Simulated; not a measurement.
# SnH2: which structure is lowest, part 3 of 4

Aim: relax 2 candidate structures of SnH2 by the same steps and rank them by energy.

DFT PBE, scalar-relativistic, plane waves, PAW. Earlier steps stand in the parts before.

### 6 Relaxing again on a mesh for the new cell (candidate A)

File input.yaml:

```yaml
crystal:
  lattice:
    - [3.3146054757, 0.0, 0.0]
    - [-1.6573027379, 2.8705325455, 0.0]
    - [0.0, 0.0, 8.9144980145]
  atoms:
    - { symbol: Sn, position: [0.0, 0.0, 0.25] }
    - { symbol: Sn, position: [0.0, 0.0, 0.75] }
    - { symbol: H, position: [0.3333333333, 0.6666666667, 0.374584501] }
    - { symbol: H, position: [0.6666666667, 0.3333333333, 0.874584501] }
    - { symbol: H, position: [0.3333333333, 0.6666666667, 0.125415499] }
    - { symbol: H, position: [0.6666666667, 0.3333333333, 0.625415499] }
basis:
  ecutwfc: 420
kpoints:
  mp_grid: { grid: [12, 12, 4] }
hamiltonian:
  xc: pbe
scf:
  occupations: { method: gaussian, width: 0.1 }
output:
  forces: true
  stress: true
  eigenvalues: true
relax:
  adjacent_minimum: "off"
  f_tol: 0.01
  max_steps: 80
  cell: { stress_tol: 0.05 }
```

Launch:

```sh
dft run input.yaml --threads 1 --pin off --max-ram 2560MiB --backend cpu --events-out ev --progress --plain --runs-dir out
```

The log of the run:

```text
Warning: RAYON_NUM_THREADS=1 ignored (pool sized by the plan → 1); use --threads N
Engine: dft, x86_64-unknown-linux-gnu
Pseudopotentials: kind: paw
Pseudopotential: Sn, paw, valence charge 14, recommended cutoff 420 eV (normal), Sn.paw
Pseudopotential: H, paw, valence charge 1, recommended cutoff 420 eV (normal), H.paw
Functional definition: PBE
  parameter kappa = 0.804
  parameter beta = 0.06672455060314922
  exchange = pbe_x(kappa = kappa, mu = beta*pi^2/3)
  correlation = pbe_c(beta = beta)
Crystal: 6 atoms, lattice volume = 84.819 Å³
Basis set: ecut = 420 eV, 1685 PW (Γ), exchange–correlation on 48×48×120 points (8 copies of the dense FFT grid, shifted against one another)
Bands: 22, of which v1, the nominal top of the filled ones, is band 16 counted from 1 (15 counted from 0)
Symmetry: 24 space group operations
Space group: P63/mmc (ITA 194), of the structure as read, at distance tolerance 4.4e-5 Å
k-points: 57 of 576
Non-local potential: Sn, projectors of the file, l = 0: 2, l = 1: 2, l = 2: 2, l = 3: 2
Non-local potential: H, projectors of the file, l = 0: 2, l = 1: 1
PAW form: soft (Blöchl's): semilocal exchange-correlation on the pseudo side does not see the compensation charge
PAW one-centre angular grid: Sn, 590 points (default); XC on 64 Gauss nodes
PAW one-centre angular grid: H, 110 points (default); XC on 64 Gauss nodes
Initial density: superposition of atomic densities (neutral atoms: chi_scale 0, normalization atom), corrected by the library's trained network
Initial wavefunctions: pseudopotential atomic-orbital guess
Functional: x = pbe(κ = 0.804, μ = 0.2195149727645171), c = pbe(β = 0.06672455060314922)
SCF iter   1: F=—  HF=-12108.581723 eV  |F-HF|=—  |Δ(HF+E_count)|=         —  Δρ=3.23e-3  dr2=2.01e-2  ethr=1.77e-3  ⟨swp⟩=6.0  Hψ=6183  notcnv=0
preconditioner: auto → Kerker (q_TF=auto, 2.319 Å⁻¹)  [metal: Δε(μ)=0.039 eV  Ē_g=19.020 eV  σ=0.100 eV  W_gap=0.21  n_scr=24 (ndim 8)  ℏωp=22.8 eV  f_vac=0.000  D(μ)=1.03/eV (n_scr^D=4)]
SCF iter   2: F=—  HF=-12108.578489 eV  |F-HF|=—  |Δ(HF+E_count)|=   3.23e-3  Δρ=2.19e-3  dr2=1.12e-2  ethr=6.27e-5  ⟨swp⟩=1.2  Hψ=1724  notcnv=0  defer=4
SCF iter   3: F=—  HF=-12108.576101 eV  |F-HF|=—  |Δ(HF+E_count)|=   2.39e-3  Δρ=7.24e-4  dr2=1.33e-3  ethr=3.51e-5  ⟨swp⟩=2.0  Hψ=1484  notcnv=0  defer=4
SCF iter   4: F=—  HF=-12108.575866 eV  |F-HF|=—  |Δ(HF+E_count)|=   2.34e-4  Δρ=4.05e-4  dr2=3.19e-4  ethr=4.16e-6  ⟨swp⟩=2.1  Hψ=1675  notcnv=0  defer=4
SCF iter   5: F=—  HF=-12108.575959 eV  |F-HF|=—  |Δ(HF+E_count)|=   9.27e-5  Δρ=1.68e-4  dr2=1.98e-5  ethr=9.98e-7  ⟨swp⟩=3.0  Hψ=2094  notcnv=0  defer=4
SCF iter   6: F=—  HF=-12108.575968 eV  |F-HF|=—  |Δ(HF+E_count)|=   8.71e-6  Δρ=2.35e-5  dr2=4.94e-7  ethr=6.20e-8  ⟨swp⟩=2.0  Hψ=2079  notcnv=0  defer=4
SCF iter   7: F=-12108.575969 eV  HF=-12108.575969 eV  |F-HF|=2.48e-8  |Δ(HF+E_count)|=   8.92e-7  Δρ=5.29e-6  dr2=1.67e-8  ethr=3.13e-10  ⟨swp⟩=8.5  Hψ=5807  notcnv=0
SCF 1 converged in 7 iterations: F = -12108.575969 eV  dr2 = 1.67e-8
relax step   1: F+E_penalty+E_count = -12108.57596877 eV  Δ(F+E_penalty+E_count) = +0.000e0 eV  max|allowed force component| = 1.267e-4 eV/Å  Δτ_max = 0.0000 Å  P = -0.004 GPa  Ω = 84.819 Å³  (7 SCF iters, dr2 threshold 1.00e-7 eV, accepted)
Initial density: handed on by an earlier stage of this run
Initial wavefunctions: pseudopotential atomic-orbital guess (no wavefunctions were taken with the density)
iter 1 solved again at ethr=2.27e-7 eV; its pass at ethr=3.10e-3 eV (dr2=7.25e-5 eV) is discarded
SCF iter   1: F=—  HF=-12108.575969 eV  |F-HF|=—  |Δ(HF+E_count)|=         —  Δρ=5.68e-6  dr2=1.98e-8  ethr=2.27e-7  ⟨swp⟩=2.8  Hψ=9072  notcnv=0
eigensolver tolerance schedule: the retry pair's looser diagonalisation over-reported the residual by 3658.05 of it (diagonalisation noise at 0.37 of the residual, at the tolerance the schedule requests for it); recorded, not acted on — ethr = c·dr2/N_el stays at c = 1.0e-1
preconditioner: auto → Kerker (q_TF=auto, 2.319 Å⁻¹)  [metal: Δε(μ)=0.044 eV  Ē_g=19.006 eV  σ=0.100 eV  W_gap=0.24  n_scr=24 (ndim 8)  ℏωp=22.8 eV  f_vac=0.000  D(μ)=1.05/eV (n_scr^D=4)]
SCF iter   2: F=—  HF=-12108.575969 eV  |F-HF|=—  |Δ(HF+E_count)|=   4.54e-7  Δρ=3.20e-6  dr2=7.09e-9  ethr=6.19e-11  ⟨swp⟩=3.0  Hψ=2419  notcnv=0
SCF iter   3: F=—  HF=-12108.575969 eV  |F-HF|=—  |Δ(HF+E_count)|=   1.39e-8  Δρ=1.25e-6  dr2=1.28e-9  ethr=2.22e-11  ⟨swp⟩=3.0  Hψ=2164  notcnv=0
SCF iter   4: F=—  HF=-12108.575969 eV  |F-HF|=—  |Δ(HF+E_count)|=   2.21e-9  Δρ=4.52e-7  dr2=2.89e-10  ethr=4.01e-12  ⟨swp⟩=2.0  Hψ=1590  notcnv=0
SCF iter   5: F=—  HF=-12108.575969 eV  |F-HF|=—  |Δ(HF+E_count)|=  1.71e-10  Δρ=2.31e-7  dr2=8.71e-11  ethr=1.00e-12  ⟨swp⟩=2.0  Hψ=1578  notcnv=0
SCF iter   6: F=-12108.575969 eV  HF=-12108.575969 eV  |F-HF|=3.64e-12  |Δ(HF+E_count)|=  7.28e-12  Δρ=6.06e-8  dr2=3.82e-12  ethr=1.00e-12  ⟨swp⟩=5.1  Hψ=3979  notcnv=0
SCF 2 converged in 6 iterations: F = -12108.575969 eV  dr2 = 3.82e-12
relax step   2: F+E_penalty+E_count = -12108.57596878 eV  Δ(F+E_penalty+E_count) = -5.868e-9 eV  max|allowed force component| = 1.282e-4 eV/Å  Δτ_max = 0.0000 Å  P = -0.004 GPa  Ω = 84.819 Å³  stress off target by 1.59e-2 GPa  SCF on the basis re-selected at this cell (its energy is not comparable with the rows above)  (6 SCF iters)
basis re-selected at this cell: Δ(F+E_penalty+E_count) = -5.868e-9 eV, ΔP = -0.000 GPa vs the last step (what re-selecting the basis moved, of the pressure what is left beyond the Pulay correction that the steps carried, after the strain that the cell walked since its last selection, with what the two solves' SCF thresholds leave and, on support functions, any second-order correction that the steps lacked; it is no measure of the basis error at this ecutwfc). This SCF's stress stands 1.59e-2 GPa from its target on what of the cell is left free (relax.cell.stress_tol is 5.00e-2 GPa) and its largest allowed force component is 1.28e-4 eV/Å (relax.f_tol is 1.00e-2 eV/Å): within both
SCF converged after 6 iterations
Free energy (F): -12108.575969 eV
Harris-Foulkes:  -12108.575969 eV  (|F-HF|=3.64e-12)
Internal energy: -12108.570722 eV  (E = F + TS)
E sigma→0 (E₀):  -12108.573345 eV
Entropy (-TS):   -0.005247 eV (-0.874 meV/atom)
Fermi energy:    6.517058 eV
--- Per-component energies (eV) ---
  E_band       = -285.272912
  E_kinetic    = 422.332379
  E_local      = -2424.451941  (includes V_loc(G=0)·N_el)
  E_nonlocal   = -59.690273
  E_hartree    = 1361.113663
  E_xc         = -799.564077
  E_vxc        = -236.338436  (∫ρ·V_xc dr)
  E_paw        = -8272.476212  (= ΣΔE_a)
  E_vpaw       = -709.347746  (= ΣTr[D̂ρ^β])
  E_aug_tail   = -0.004139  (compensation charges beyond the density's cutoff)
  E_ewald      = -2335.830122
  E_smearing   = -0.005247  (= −TS)
  E_closure    = -0.000000  (closes the sum)
  Σ components = -12108.575969   (vs F -12108.575969, Δ=0.00e0)
--- Forces (eV/Å), atoms counted from 1 ---
  atom   1  Sn     0.00000000     0.00000000     0.00000000
  atom   2  Sn    -0.00000000     0.00000000     0.00000000
  atom   3  H     -0.00000000    -0.00000000    -0.00012821
  atom   4  H      0.00000000    -0.00000000    -0.00012821
  atom   5  H      0.00000000    -0.00000000     0.00012821
  atom   6  H      0.00000000    -0.00000000     0.00012821
  max |Σ_I F_I| component: 7.39e-17 eV/Å
--- Stress (GPa, compression-positive) ---
       -0.013608      -0.000000       0.000000
       -0.000000      -0.013608       0.000000
        0.000000       0.000000       0.015853
  P = ⅓ Tr σ = -0.0038 GPa (-0.038 kbar)
--- Band table (eV; the first three rows and the last of 57) ---
  k-point 0: bands = ["-15.3000", "-15.2939", "-15.2518", "-15.2518", "-15.2516", "-15.2516", "-15.1617", "-15.1617", "-15.1605", "-15.1605", "-4.7747", "-4.3384", "0.3369", "2.2411", "7.5613", "9.7593", "11.8916", "13.3472", "13.3472", "13.6432", "13.6432", "13.8713"]
  k-point 1: bands = ["-15.2991", "-15.2948", "-15.2518", "-15.2518", "-15.2517", "-15.2517", "-15.1615", "-15.1615", "-15.1607", "-15.1607", "-4.7195", "-4.4129", "0.5740", "1.8925", "8.0200", "9.5712", "12.0114", "13.3876", "13.3876", "13.4486", "13.5967", "13.5967"]
  k-point 2: bands = ["-15.2970", "-15.2970", "-15.2517", "-15.2517", "-15.2517", "-15.2517", "-15.1611", "-15.1611", "-15.1611", "-15.1611", "-4.5756", "-4.5756", "1.1835", "1.1835", "8.9297", "8.9297", "12.4999", "12.4999", "13.4891", "13.4891", "13.4891", "13.4891"]
  k-point 56: bands = ["-15.2367", "-15.2367", "-15.2192", "-15.2192", "-15.1940", "-15.1940", "-15.1813", "-15.1813", "-15.1697", "-15.1697", "0.5851", "0.5851", "1.3409", "1.3409", "4.1416", "4.1416", "4.9793", "4.9793", "8.0660", "8.0660", "11.2894", "11.2894"]
--- Relaxed structure (1 steps of the walk, 1 accepted, 1 SCFs on fresh bases) ---
  F+E_penalty+E_count = -12108.57596878 eV   max|allowed force component| = 1.282e-4 eV/Å   (the final SCF, on the basis selected at the relaxed cell)
  cell:  # Å, volume = 84.8186 Å³
    - [3.314605475712007, 2.886755989988223e-11, 0.0]
    - [-1.6573027378810035, 2.870532545475168, 0.0]
    - [0.0, 0.0, 8.9144980145]
  atoms:
    - { symbol: Sn, position: [0.0, 0.0, 0.24999999999999994] }
    - { symbol: Sn, position: [0.0, 0.0, 0.7499999999999999] }
    - { symbol: H, position: [0.33333333333333326, 0.6666666666666665, 0.37458450099999996] }
    - { symbol: H, position: [0.6666666666666665, 0.3333333333333333, 0.8745845009999997] }
    - { symbol: H, position: [0.33333333333333326, 0.6666666666666665, 0.12541549899999999] }
    - { symbol: H, position: [0.6666666666666665, 0.3333333333333333, 0.6254154989999999] }
```

It took 5.8 s on 1 thread of Intel Xeon 6975P-C (Granite Rapids), shared host; peak memory 0.44 GiB.

Step by step:

```csv
step,E - E(step 1) (eV/cell),largest force component (eV/Å),pressure (GPa),volume (Å³)
1,0.0000,0.0001,0.00,84.82
2,0.0000,0.0001,0.00,84.82
```

Step 1 is the start. Step 2 repeats the geometry before it on a plane-wave basis chosen anew for that cell, so its energy need not be comparable with the rows above.

|  | before | after | change |
| --- | --- | --- | --- |
| a (Å) | 3.315 | 3.315 | 0.0 % |
| b (Å) | 3.315 | 3.315 | 0.0 % |
| c (Å) | 8.914 | 8.914 | 0.0 % |
| volume (Å³/atom) | 14.14 | 14.14 | 0.0 % |
| shortest distance (Å) | 2.213 | 2.213 | 0.0 % |
| space group (0.01 Å) | P6_3/mmc | P6_3/mmc | same |

Forces and stress were held to the start's 24 operations: a distortion of lower symmetry was not tested.

### 7 The same system, input altered

Changes to input.yaml since step 6:

```diff
@@ -13,3 +13,3 @@
 basis:
-  ecutwfc: 420
+  ecutwfc: "20 eV"
 kpoints:
@@ -20,10 +20,6 @@
   occupations: { method: gaussian, width: 0.1 }
+  max_iter: 75
 output:
   forces: true
+  eigenvalues: true
   stress: true
-  eigenvalues: true
-relax:
-  adjacent_minimum: "off"
-  f_tol: 0.01
-  max_steps: 80
-  cell: { stress_tol: 0.05 }
```

Launch:

```sh
dft run input.yaml --threads 1 --pin off --max-ram 2560MiB --backend cpu --events-out ev --progress --plain --runs-dir out
```

The log of the run:

```text
Error: inconsistent input (basis.ecutwfc, kpoints): the smallest per-k basis holds n_pw = 13 plane waves (k-point 0, counted from 0 among those solved) but the deck needs at least 17 band(s) per channel, and no run solves more bands than the smallest per-k basis has plane waves; raise basis.ecutwfc until the smallest per-k basis, which caps the automatic band count, holds at least 17 plane waves
```

It took 0.05 s on 1 thread of Intel Xeon 6975P-C (Granite Rapids), shared host; peak memory 0.092 GiB.

### 8 Diagnosis

The program refused the input before any cycle. It says: «inconsistent input (basis.ecutwfc, kpoints): the smallest per-k basis holds n_pw = 13 plane waves (k-point 0, counted from 0 among those solved) but the deck needs at least 17 band(s) per channel ...»

The suspect setting: basis.ecutwfc is 20 eV. The basis cutoff is far too low: the plane waves can't represent the orbitals near the cores. At this value the smallest basis holds 13 plane waves, fewer than the 17 bands to be solved.

Fix: set basis.ecutwfc to 420.

### 9 Candidate B: YCd2 type (P-3m1, No. 164)

The structure is trigonal, space group P-3m1 (No. 164). Conventional cell: a = 3.898 Å, b = 3.898 Å, c = 2.795 Å, α = 90.00°, β = 90.00°, γ = 120.00°. Sn (site symmetry -3m) has 12 H at 2.62 to 2.68 Å and 2 Sn at 2.80 Å as nearest neighbours. Around H (site symmetry 3m) lie 5 H at 2.25 to 2.80 Å and 6 Sn at 2.62 to 2.68 Å.

```cif
data_structure
_symmetry_space_group_name_H-M 'P-3m1'
_symmetry_Int_Tables_number 164
_cell_length_a 3.8978
_cell_length_b 3.8978
_cell_length_c 2.7952
_cell_angle_alpha 90.000
_cell_angle_beta 90.000
_cell_angle_gamma 120.000
_cell_volume 36.78
loop_
_atom_site_label
_atom_site_type_symbol
_atom_site_symmetry_multiplicity
_atom_site_Wyckoff_symbol
_atom_site_fract_x
_atom_site_fract_y
_atom_site_fract_z
_atom_site_occupancy
Sn1 Sn 1 a 0.00000 0.00000 0.00000 1
H1 H 2 d 0.33333 0.66667 0.47830 1
```

### 10 A first look at the start (candidate B)

File input.yaml:

```yaml
crystal:
  lattice:
    - [3.8978116051, 0.0, 0.0]
    - [-1.9489058025, 3.3756038692, 0.0]
    - [0.0, 0.0, 2.7952137677]
  atoms:
    - { symbol: Sn, position: [0.0, 0.0, 0.0] }
    - { symbol: H, position: [0.3333333333, 0.6666666667, 0.4783] }
    - { symbol: H, position: [0.6666666667, 0.3333333333, 0.5217] }
basis:
  ecutwfc: 420
kpoints:
  mp_grid: { grid: [6, 6, 6] }
hamiltonian:
  xc: pbe
scf:
  occupations: { method: gaussian, width: 0.1 }
  lower_state_search: "off"
output:
  forces: true
  stress: true
  eigenvalues: true
```

Launch:

```sh
dft run input.yaml --threads 1 --pin off --max-ram 2560MiB --backend cpu --events-out ev --progress --plain --runs-dir out
```

The log of the run, cut to the lines that bear on the results:

```text
[...]
SCF converged after 6 iterations
Free energy (F): -6053.246805 eV
[...]
E sigma→0 (E₀):  -6053.245520 eV
Entropy (-TS):   -0.002569 eV (-0.856 meV/atom)
Fermi energy:    8.056150 eV
[...]
--- Forces (eV/Å), atoms counted from 1 ---
  atom   1  Sn     0.00000000     0.00000000     0.00000000
  atom   2  H     -0.00000000    -0.00000000    -0.28011451
  atom   3  H      0.00000000     0.00000000     0.28011451
[...]
--- Stress (GPa, compression-positive) ---
       -6.470250       0.000000      -0.000000
        0.000000      -6.470250      -0.000000
        0.000000      -0.000000       9.864676
  P = ⅓ Tr σ = -1.0253 GPa (-10.253 kbar)
--- Band table (eV; the first three rows and the last of 34) ---
  k-point 0: bands = ["-14.3695", "-13.9361", "-13.9361", "-13.7890", "-13.7890", "-3.2389", "8.2592", "8.3880", "9.7602", "9.7602", "14.6108", "14.6108"]
[...]
```

Wall time 0.59 s (1 thread of Intel Xeon 6975P-C (Granite Rapids), shared host); peak memory 0.33 GiB.

The probe gives pressure -1.0 GPa, largest force 0.28 eV/Å, gap on this mesh none (metal). By this gap the next run takes a mesh of 12×12×16.

(Part 3 of 4 ends here.)
